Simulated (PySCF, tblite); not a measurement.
# C₄H₁₀GeO₃: geometry, infrared bands and NMR shifts

What infrared bands and NMR shifts should C₄H₁₀GeO₃ (`CC[C@@H]([O][GeH3])OC=O`) show?

Computed with tblite 0.8.0 and PySCF 2.14.0, with density-fitted response routines of our own, on a single molecule in the gas phase. Atoms count from 0, in the outputs and in this text.

### 1 The molecule as given

18 atoms, charge 0, multiplicity 1; geometry from: force field or distance geometry start.

Bonds of the start (Å): C0–C1 1.51, C1–C2 1.51, C2–O3 1.39, O3–Ge4 1.82, C2–O5 1.40, O5–C6 1.38, C6–O7 1.27, C0–H8 1.11, C0–H9 1.14, C0–H10 1.11, C1–H11 1.12, C1–H12 1.12, C2–H13 1.10, Ge4–H14 1.55, Ge4–H15 1.53, Ge4–H16 1.57, C6–H17 1.09.

### 2 Relaxing the molecule with GFN2-xTB

Job settings and geometry (Å):

```
{"job": {"kind": "relax", "xc": "GFN2-xTB", "basis": "xTB"}, "charge": 0, "multiplicity": 1}
C     -2.151900    -0.271400     0.455500
C     -1.171800    -0.665800    -0.627400
C      0.135000     0.061000    -0.407900
O      1.025600    -0.302500    -1.406600
Ge     2.414200    -1.100300    -0.549200
O     -0.113200     1.439900    -0.351700
C      0.147800     2.270500     0.720300
O      0.644900     1.868600     1.816700
H     -1.734100     0.442600     1.192000
H     -3.011500     0.293400    -0.026200
H     -2.573800    -1.164900     0.968200
H     -1.563800    -0.384500    -1.633200
H     -1.027800    -1.771000    -0.571000
H      0.559500    -0.244100     0.559300
H      1.961900    -1.635300     0.828700
H      3.054200    -2.201700    -1.404000
H      3.467800     0.032000    -0.257400
H     -0.072000     3.339800     0.682300
```

Command:

```
> OMP_NUM_THREADS=1 python probes_run.py task.json out
```

The driver reads the jobs from task.json and runs them one after another.

The program printed:

```text
step      E/eV     max force
  0    -755.57284    5.067
  1    -755.88016    5.509
  2    -756.11572    1.152
  3    -756.21288    0.874
  4    -756.36357    0.748
  5    -756.41249    0.700
  6    -756.47468    0.565
  7    -756.49531    0.397
  8    -756.52409    0.343
  9    -756.53530    0.281
 10    -756.54773    0.239
 11    -756.55953    0.268
 12    -756.57489    0.314
 13    -756.58871    0.283
 14    -756.59883    0.217
 15    -756.60703    0.225
 16    -756.61683    0.238
 17    -756.62823    0.288
 18    -756.63916    0.229
 19    -756.64684    0.161
 20    -756.65189    0.150
 21    -756.65650    0.162
 22    -756.66186    0.201
 23    -756.66775    0.172
 24    -756.67310    0.145
 25    -756.67722    0.144
 26    -756.68093    0.148
 27    -756.68494    0.164
 28    -756.68897    0.145
 29    -756.69272    0.161
 30    -756.69579    0.153
 31    -756.69821    0.119
 32    -756.70033    0.111
 33    -756.70236    0.116
 34    -756.70456    0.121
 35    -756.70684    0.130
 36    -756.70868    0.094
 37    -756.71003    0.097
 38    -756.71142    0.101
 39    -756.71353    0.166
 40    -756.71682    0.239
 41    -756.72121    0.263
 42    -756.72599    0.223
 43    -756.73056    0.158
 44    -756.73485    0.137
 45    -756.73945    0.165
 46    -756.74511    0.203
 47    -756.75029    0.263
 48    -756.76076    0.270
 49    -756.77582    0.257
 50    -756.79472    0.284
 51    -756.80869    0.280
 52    -756.82561    0.288
 53    -756.81995    1.014
 54    -756.84689    0.428
 55    -756.85913    0.243
 56    -756.87244    0.220
 57    -756.89027    0.378
 58    -756.89964    0.247
 59    -756.91012    0.240
 60    -756.91766    0.180
 61    -756.92513    0.167
 62    -756.92974    0.202
 63    -756.93296    0.147
 64    -756.93641    0.132
 65    -756.94116    0.169
 66    -756.94559    0.194
 67    -756.95060    0.179
 68    -756.95508    0.183
 69    -756.96044    0.196
 70    -756.96785    0.282
 71    -756.97687    0.363
 72    -756.98506    0.310
 73    -756.99044    0.312
 74    -756.99370    0.155
 75    -756.99723    0.203
 76    -757.00176    0.165
 77    -757.00914    0.212
 78    -757.01369    0.236
 79    -757.02272    0.332
 80    -757.03097    0.279
 81    -757.04317    0.456
 82    -757.03843    0.668
 83    -757.05955    0.264
 84    -757.06469    0.193
 85    -757.07204    0.173
 86    -757.07507    0.161
 87    -757.08304    0.129
 88    -757.08657    0.137
 89    -757.08956    0.121
 90    -757.09142    0.116
 91    -757.09302    0.111
 92    -757.09422    0.097
 93    -757.09512    0.081
 94    -757.09601    0.074
 95    -757.09692    0.083
 96    -757.09784    0.092
 97    -757.09916    0.115
 98    -757.10082    0.122
 99    -757.10257    0.106
100    -757.10410    0.085
101    -757.10544    0.077
102    -757.10685    0.092
103    -757.10845    0.107
104    -757.10994    0.096
105    -757.11101    0.096
106    -757.11182    0.056
107    -757.11245    0.056
108    -757.11322    0.052
109    -757.11396    0.061
110    -757.11464    0.055
111    -757.11520    0.055
112    -757.11566    0.050
113    -757.11609    0.054
114    -757.11653    0.047
115    -757.11690    0.041
116    -757.11718    0.039
117    -757.11738    0.031
118    -757.11757    0.036
119    -757.11777    0.035
120    -757.11799    0.041
121    -757.11821    0.045
122    -757.11837    0.036
123    -757.11850    0.021
124    -757.11858    0.017
125    -757.11863    0.014
126    -757.11866    0.014
127    -757.11869    0.013
128    -757.11873    0.018
129    -757.11878    0.021
130    -757.11886    0.020
131    -757.11897    0.019
132    -757.11908    0.022
133    -757.11918    0.022
134    -757.11927    0.021
135    -757.11940    0.028
136    -757.11959    0.040
137    -757.11990    0.051
138    -757.12035    0.059
139    -757.12087    0.061
140    -757.12129    0.052
141    -757.12146    0.039
142    -757.12162    0.020
143    -757.12167    0.019
144    -757.12173    0.018
145    -757.12177    0.019
146    -757.12184    0.019
147    -757.12189    0.015
148    -757.12194    0.014
149    -757.12198    0.014
150    -757.12200    0.015
151    -757.12202    0.013
152    -757.12203    0.010
```

The steps of the relaxation: (not every step is listed)

```csv
step,energy from step 0 (eV),largest force (eV/Å)
0,0.0000,5.0671
1,-0.3073,5.5094
2,-0.5429,1.1519
3,-0.6400,0.8745
4,-0.7907,0.7482
5,-0.8397,0.6998
6,-0.9018,0.5653
7,-0.9225,0.3967
8,-0.9512,0.3434
21,-1.0837,0.1624
34,-1.1317,0.1208
47,-1.1774,0.2635
60,-1.3448,0.1803
73,-1.4176,0.3124
86,-1.5022,0.1611
99,-1.5297,0.1057
112,-1.5428,0.0498
125,-1.5458,0.0145
138,-1.5475,0.0590
147,-1.5490,0.0146
148,-1.5491,0.0141
149,-1.5491,0.0142
150,-1.5492,0.0148
151,-1.5492,0.0127
152,-1.5492,0.0098
```

Distances of close pairs at the start and the end, largest changes first:

| bond | before (Å) | after (Å) | change (Å) |
| --- | --- | --- | --- |
| Ge4–H16 | 1.574 | 1.494 | -0.080 |
| O5–C6 | 1.381 | 1.307 | -0.074 |
| C6–O7 | 1.269 | 1.200 | -0.069 |
| Ge4–H14 | 1.546 | 1.495 | -0.051 |
| C0–H9 | 1.136 | 1.087 | -0.049 |
| C2–O5 | 1.402 | 1.449 | +0.047 |
| Ge4–H15 | 1.534 | 1.501 | -0.033 |
| C0–H10 | 1.113 | 1.087 | -0.027 |

The final coordinates are the input of the step that follows.

### 3 Vibrational analysis with GFN2-xTB

Job settings and geometry (Å):

```
{"job": {"kind": "ir", "xc": "GFN2-xTB", "basis": "xTB"}, "charge": 0, "multiplicity": 1}
C     -2.590104    -0.359235     0.371995
C     -1.424729    -0.710105    -0.542089
C     -0.102785    -0.137314    -0.039119
O      0.927362    -0.568069    -0.825770
Ge     2.653918    -0.635328    -0.357506
O     -0.232004     1.305053    -0.079443
C      0.758732     1.985701     0.433324
O      1.757923     1.542071     0.929260
H     -2.431298    -0.765097     1.368783
H     -2.697904     0.719296     0.449497
H     -3.512580    -0.772929    -0.026248
H     -1.591574    -0.319626    -1.546543
H     -1.300783    -1.791078    -0.613090
H      0.055669    -0.399212     1.021660
H      2.754758    -0.981372     1.093291
H      3.043252    -1.783227    -1.243331
H      3.372289     0.609272    -0.767116
H      0.551100     3.067517     0.360789
```

The program printed:

```text
mode    cm-1     km/mol
  1      60.5      0.74
  2      90.0      1.47
  3     108.9      3.45
  4     156.0     14.11
  5     178.6      4.15
  6     218.5      5.46
  7     224.8      0.39
  8     270.4      1.36
  9     315.2     23.60
 10     321.3     13.21
 11     426.0      8.08
 12     487.0     52.17
 13     572.3     98.25
 14     618.2     54.25
 15     630.2     98.90
 16     743.3      9.72
 17     752.4    175.01
 18     793.3    137.34
 19     800.3     37.94
 20     854.2    162.84
 21     888.2    126.28
 22     935.8     12.83
 23     946.7     45.60
 24    1075.5     62.47
 25    1106.3      7.88
 26    1120.2    140.71
 27    1142.7      5.25
 28    1201.9    227.32
 29    1231.7      3.14
 30    1289.4     11.21
 31    1322.7      0.81
 32    1344.6      5.37
 33    1352.1     46.10
 34    1408.9      2.02
 35    1467.4      2.64
 36    1495.8      4.84
 37    1500.6      4.40
 38    1755.3    484.34
 39    1957.5     50.84
 40    2029.8    491.46
 41    2052.6    465.83
 42    2813.2     55.45
 43    2822.3     92.03
 44    2997.3     16.18
 45    3005.4     13.11
 46    3034.8     41.28
 47    3048.2     30.71
 48    3052.4     21.91
```

The strongest bands and the atoms that carry them (share of the mass-weighted mode):

```
cm⁻¹  km/mol                         atoms
 752   175.0  H14 35 %, H16 30 %, H15 27 %
 793   137.3  H14 57 %, H16 18 %, H15 15 %
 854   162.8            H15 47 %, H16 46 %
1120   140.7              C2 43 %, O3 26 %
1202   227.3              O5 44 %, C6 30 %
1755   484.3              C6 60 %, O7 37 %
2030   491.5  H15 55 %, H16 30 %, H14 13 %
2053   465.8            H14 54 %, H16 42 %
```

### 4 Nuclear shieldings: PBE0/pcSseg-1

Settings changed since step 3:

```diff
@@ -1,2 +1,2 @@
-{"job": {"kind": "ir", "xc": "GFN2-xTB", "basis": "xTB"}, "charge": 0, "multiplicity": 1}
+{"job": {"kind": "nmr", "xc": "PBE0", "basis": "pcSseg-1"}, "charge": 0, "multiplicity": 1}
 C     -2.590104    -0.359235     0.371995
```

Level: GIAO PBE0/pcSseg-1 NMR shielding, non-relativistic, gas phase.

The program printed:

```text
coarse grid: 68400 points
cycle   1  E = -2459.9355539421  dE =  5.705e-01  |g| = 1.366e+00  |ddm| = 3.779e+00
cycle   2  E = -2459.5202602852  dE =  4.153e-01  |g| = 2.012e+00  |ddm| = 1.978e+00
cycle   3  E = -2460.1575775024  dE = -6.373e-01  |g| = 3.904e-01  |ddm| = 1.444e+00
cycle   4  E = -2460.1815293441  dE = -2.395e-02  |g| = 1.264e-01  |ddm| = 2.859e-01
cycle   5  E = -2460.1838916719  dE = -2.362e-03  |g| = 4.342e-02  |ddm| = 8.715e-02
cycle   6  E = -2460.1841975846  dE = -3.059e-04  |g| = 7.148e-03  |ddm| = 3.203e-02
cycle   7  E = -2460.1842047666  dE = -7.182e-06  |g| = 3.429e-03  |ddm| = 6.686e-03
cycle   8  E = -2460.1842066861  dE = -1.919e-06  |g| = 5.454e-04  |ddm| = 2.259e-03
final grid: 145216 points
cycle   9  E = -2460.1842279931  dE =  1.465e-08  |g| = 7.827e-04  |ddm| = 1.477e-03
cycle  10  E = -2460.1842277512  dE =  2.419e-07  |g| = 1.416e-03  |ddm| = 1.215e-03
cycle  11  E = -2460.1842280939  dE = -3.427e-07  |g| = 1.512e-04  |ddm| = 8.104e-04
cycle  12  E = -2460.1842280978  dE = -3.924e-09  |g| = 2.499e-05  |ddm| = 1.001e-04
cycle  13  E = -2460.1842280979  dE = -1.128e-10  |g| = 7.659e-06  |ddm| = 2.026e-05
converged SCF energy = -2460.1842280979

GIAO shielding tensors (ppm)
atom      isotropic    diamagn.    paramagn.     s11        s22        s33       span
  0 C      175.665     247.259     -71.594    167.104    172.253    187.637     20.533
  1 C      152.033     247.686     -95.653    133.314    150.444    172.340     39.027
  2 C       81.533     246.903    -165.370     56.704     82.001    105.894     49.191
  3 O      262.426     405.296    -142.870    179.243    291.515    316.520    137.277
  4 Ge    1384.549    2755.700   -1371.151   1255.635   1298.458   1599.554    343.919
  5 O       55.552     403.363    -347.811   -118.385     92.119    192.923    311.309
  6 C       16.569     248.458    -231.889    -79.462     51.090     78.079    157.541
  7 O     -103.670     405.222    -508.892   -384.085   -215.575    288.649    672.734
  8 H       30.909      30.051       0.858     26.496     29.138     37.093     10.597
  9 H       30.582      30.236       0.346     25.518     30.113     36.115     10.597
 10 H       30.623      27.498       3.125     26.038     27.609     38.221     12.183
 11 H       29.803      31.460      -1.657     25.879     29.748     33.783      7.904
 12 H       29.980      31.467      -1.487     24.970     30.321     34.649      9.679
 13 H       26.119      34.957      -8.838     23.758     26.245     28.352      4.594
 14 H       26.496      29.630      -3.134     20.720     22.683     36.085     15.366
 15 H       26.957      29.089      -2.132     19.515     22.973     38.383     18.868
 16 H       26.606      29.190      -2.585     19.586     23.411     36.820     17.234
 17 H       23.437      27.112      -3.675     18.742     23.388     28.182      9.440
```

Wall time 70 s (1 thread of Arm Neoverse N1, shared host); peak memory 0.88 GiB.

The references, computed at this level on geometries of the same kind, shield at (ppm): ¹H TMS 31.72, ¹³C TMS 186.9, ¹⁷O H2O 336.1, ⁷³Ge GeMe4 1331. Their shielding less the atom's gives the shift. The references are single molecules in the gas phase, so shifts against H2O, NH3, PH3, H3PO4 or CFCl3 are not on the usual liquid scales and can be off by tens of ppm. Atoms listed in one row are averaged.

```csv
atoms,environment,σ (ppm),δ (ppm)
C6,ester carbonyl carbon,16.6,170.4
C2,sp3 carbon bearing two oxygens,81.5,105.4
C1,sp3 CH2,152.0,34.9
C0,methyl carbon,175.7,11.3
H17,hydrogen on an ester carbonyl carbon,23.44,8.28
H13,hydrogen on an sp3 carbon bearing two oxygens,26.12,5.60
"H14, H15, H16",hydrogen on a germanium bonded to O,26.69,5.03
H11,hydrogen on an sp3 CH2,29.80,1.91
H12,hydrogen on an sp3 CH2,29.98,1.74
"H8, H9, H10",hydrogen on a methyl carbon,30.70,1.01
O7,ester carbonyl oxygen,-103.7,439.7
O5,ester alkoxy oxygen,55.6,280.5
O3,"oxygen bonded to C, Ge",262.4,73.7
Ge4,"germanium bonded to O, 3 H",1385,-54
```

The run also stored atomic charges by several schemes (e):

```
atoms  Mulliken    IAO  Hirshfeld  ESP fit
   C0     -0.28  -0.42      -0.12    -0.20
   C1     -0.22  -0.26      -0.08    -0.11
   C2      0.35   0.27       0.11     0.54
   O3     -0.71  -0.60      -0.24    -0.51
  Ge4      0.54   0.74       0.37     0.47
   O5     -0.43  -0.34      -0.09    -0.42
   C6      0.46   0.41       0.18     0.60
   O7     -0.44  -0.45      -0.22    -0.53
```

Mayer bond orders: C0–C1 1.05, C1–C2 1.02, C2–O3 1.00, O3–Ge4 0.72, C2–O5 0.78, O5–C6 1.19, C6–O7 1.85.

### 5 Outcome

```
                                                              quantity                                   value
                             strongest single infrared mode (GFN2-xTB)                   2030 cm⁻¹, 491 km/mol
                                          zero-point energy (GFN2-xTB)                           82.9 kcal/mol
                                ¹³C shifts against TMS (PBE0/pcSseg-1)            170.4, 105.4, 34.9, 11.3 ppm
¹H shifts against TMS (PBE0/pcSseg-1, means over atoms taken as alike)  8.28, 5.60, 5.03, 1.91, 1.74, 1.01 ppm
                                ¹⁷O shifts against H2O (PBE0/pcSseg-1)                  439.7, 280.5, 73.7 ppm
                             ⁷³Ge shifts against GeMe4 (PBE0/pcSseg-1)                                 -54 ppm
```

The optimisation took 152 steps and gained 1.549 eV; among the close pairs (by a distance rule), Ge4–H16 changed most, from 1.574 to 1.494 Å. No mode is imaginary among the 48: a minimum at this level. The strongest single mode, at 2030 cm⁻¹, moves mainly H15 and H16. Unscaled tight-binding wavenumbers are off by several per cent, some by more. Its intensities can rank the bands wrongly. The most deshielded carbon is C6 (ester carbonyl carbon), at 170.4 ppm: it is a carbonyl in resonance with an O or N lone pair, the region of acids, esters and amides. At PBE0/pcSseg-1: The largest span, 673 ppm, is at O7, where the paramagnetic term is -509 ppm. Spin-orbit coupling is left out, which matters for shieldings and couplings at and beside the heavy atoms.
